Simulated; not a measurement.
# BaC2: a trial structure relaxed

Where does this trial cell of BaC2 go when cell and atoms are let free?

Program: an electronic-structure code. Level of theory: DFT PBE, scalar-relativistic, plane waves, PAW. These are calculated values, not measurements.

### 1 The starting structure

Symmetry: Cmmm, No. 65, orthorhombic system. Conventional cell: a = 3.844 Å, b = 5.605 Å, c = 6.283 Å, α = 90.00°, β = 90.00°, γ = 90.00°. Ba (site symmetry mmm) is surrounded by 2 C at 2.15 Å. C (site symmetry mm2) has 1 C at 1.97 Å and 1 Ba at 2.15 Å as nearest neighbours.

As a file:

```xyz
3
Lattice="1.9219 -2.8023 0.0000 1.9219 2.8023 0.0000 0.0000 0.0000 6.2827" Properties=species:S:1:pos:R:3 pbc="T T T"
Ba    0.0000    0.0000    0.0000
C     0.0000    0.0000    2.1546
C     0.0000    0.0000    4.1281
```

The cell is invented: random cell by space group and Wyckoff sites (Cmmm, No. 65). Its size is a rough estimate.

### 2 The guess as it stands, on a coarse mesh

Input file input.yaml:

```yaml
crystal:
  lattice:
    - [1.92190745, -2.80229951, 0.0]
    - [1.92190745, 2.80229951, 0.0]
    - [0.0, 0.0, 6.28271759]
  atoms:
    - { symbol: Ba, position: [0.0, 0.0, 0.0] }
    - { symbol: C, position: [0.0, 0.0, 0.34293627] }
    - { symbol: C, position: [0.0, 0.0, 0.65706373] }
basis:
  ecutwfc: 420
kpoints:
  mp_grid: { grid: [6, 6, 4] }
hamiltonian:
  xc: pbe
scf:
  occupations: { method: gaussian, width: 0.1 }
  lower_state_search: "off"
output:
  forces: true
  stress: true
  eigenvalues: true
```

The run is started by

```
dft run input.yaml --threads 1 --pin off --max-ram 2560MiB --backend cpu --events-out ev --progress --plain --runs-dir out
```

What it wrote, cut to the lines that bear on the results:

```text
Warning: RAYON_NUM_THREADS=1 ignored (pool sized by the plan → 1); use --threads N
[...]
Pseudopotentials: kind: paw
Pseudopotential: Ba, paw, valence charge 10, recommended cutoff 420 eV (normal), Ba.paw
Pseudopotential: C, paw, valence charge 4, recommended cutoff 420 eV (normal), C.paw
Functional definition: PBE
[...]
Crystal: 3 atoms, lattice volume = 67.674 Å³
Basis set: ecut = 420 eV, 1323 PW (Γ), exchange–correlation on 48×48×90 points (8 copies of the dense FFT grid, shifted against one another)
Bands: 13, of which v1, the nominal top of the filled ones, is band 9 counted from 1 (8 counted from 0)
Symmetry: 8 space group operations
Space group: Cmmm (ITA 65), of the structure as read, at distance tolerance 4.1e-5 Å
[...]
SCF converged after 10 iterations
Free energy (F): -6439.849346 eV
[...]
E sigma→0 (E₀):  -6439.843094 eV
Entropy (-TS):   -0.012503 eV (-4.168 meV/atom)
Fermi energy:    5.969436 eV
[...]
--- Forces (eV/Å), atoms counted from 1 ---
  atom   1  Ba    -0.00000000     0.00000000     0.00000000
  atom   2  C      0.00000000     0.00000000     7.34148125
  atom   3  C     -0.00000000     0.00000000    -7.34148125
[...]
--- Stress (GPa, compression-positive) ---
        2.984234      -0.000000      -0.000000
       -0.000000       1.613867       0.000000
       -0.000000       0.000000      13.265940
  P = ⅓ Tr σ = 5.9547 GPa (59.547 kbar)
--- Band table (eV; the first three rows and the last of 39) ---
  k-point 0: bands = ["-22.0536", "-8.9621", "-6.1604", "-5.8292", "-4.3162", "1.6304", "3.0276", "5.7559", "6.5290", "6.8172", "7.1503", "7.4828", "7.7254"]
[...]
```

Run time: 4 s. Hardware: 1 thread of Arm Neoverse V1, shared host; peak memory 0.33 GiB.

Read-out: pressure 6.0 GPa, largest force 7.34 eV/Å, gap on this mesh none (metal). A cheap, loose relaxation comes first.

### 3 Spin check on a coarse mesh

input.yaml, as its differences from that of step 2:

```diff
@@ -7,4 +7,4 @@
     - { symbol: Ba, position: [0.0, 0.0, 0.0] }
-    - { symbol: C, position: [0.0, 0.0, 0.34293627] }
-    - { symbol: C, position: [0.0, 0.0, 0.65706373] }
+    - { symbol: C, position: [0.0, 0.0, 0.34293627], spin: 1.0 }
+    - { symbol: C, position: [0.0, 0.0, 0.65706373], spin: 1.0 }
 basis:
@@ -22 +22,4 @@
   eigenvalues: true
+  populations: true
+magnetization:
+  spin_polarized: true
```

The run is started by

```
dft run input.yaml --threads 1 --pin off --max-ram 2560MiB --backend cpu --events-out ev --progress --plain --runs-dir out
```

What it wrote, cut to the lines that bear on the results:

```text
[...]
SCF converged after 28 iterations
Magnetization: 0.0000 μB (9.0000 up, 9.0000 down)
Absolute magnetization: 0.0000 μB (∫|ρ↑−ρ↓|, with the PAW one-centre terms)
Spin contamination: 0.0000 ħ² per cell (⟨S²⟩ above its minimum at these occupations)
Per-site moments (μB) at R_I (Å): [(3.7675392934207303e-7, 0.8887608410084205), (-2.1313918257163865e-6, 0.8140993238581589), (-2.131391825711571e-6, 0.8140993238581589)]
[...]
  P = ⅓ Tr σ = 5.9547 GPa (59.547 kbar)
--- Band table (eV; the first three rows and the last of 78) ---
  k-point 0 ↑: bands = ["-22.0536", "-8.9621", "-6.1603", "-5.8291", "-4.3162", "1.6304", "3.0276", "5.7559", "6.5290", "6.8172", "7.1503", "7.4828", "7.7254", "10.1914"]
[...]
--- Löwdin populations: 3 sites ---
  site symbol       q [e]    m [muB]
     0     Ba      7.9387     0.0000
     1      C      4.6555    -0.0000
     2      C      4.6555    -0.0000
  spilling = 0.041686 (of n_electrons = 18.000000)
```

It took 17 s on 1 thread of Arm Neoverse V1, shared host; peak memory 0.35 GiB.

Per atom:

| atom | Löwdin electrons |
| --- | --- |
| Ba1 | 7.94 |
| C2 | 4.66 |
| C3 | 4.66 |

The Löwdin counts miss 0.75 of the 18 electrons, which the atomic orbitals do not span, so they are no charges.

The same cell is solved with trial moments on C. The largest site moment that stays is 0.00 μB and the cell's total 0.00 μB. The workflow keeps spin only above 0.25 μB on a site, so the next run goes without spin.

(Continued in part 2 of 4.)
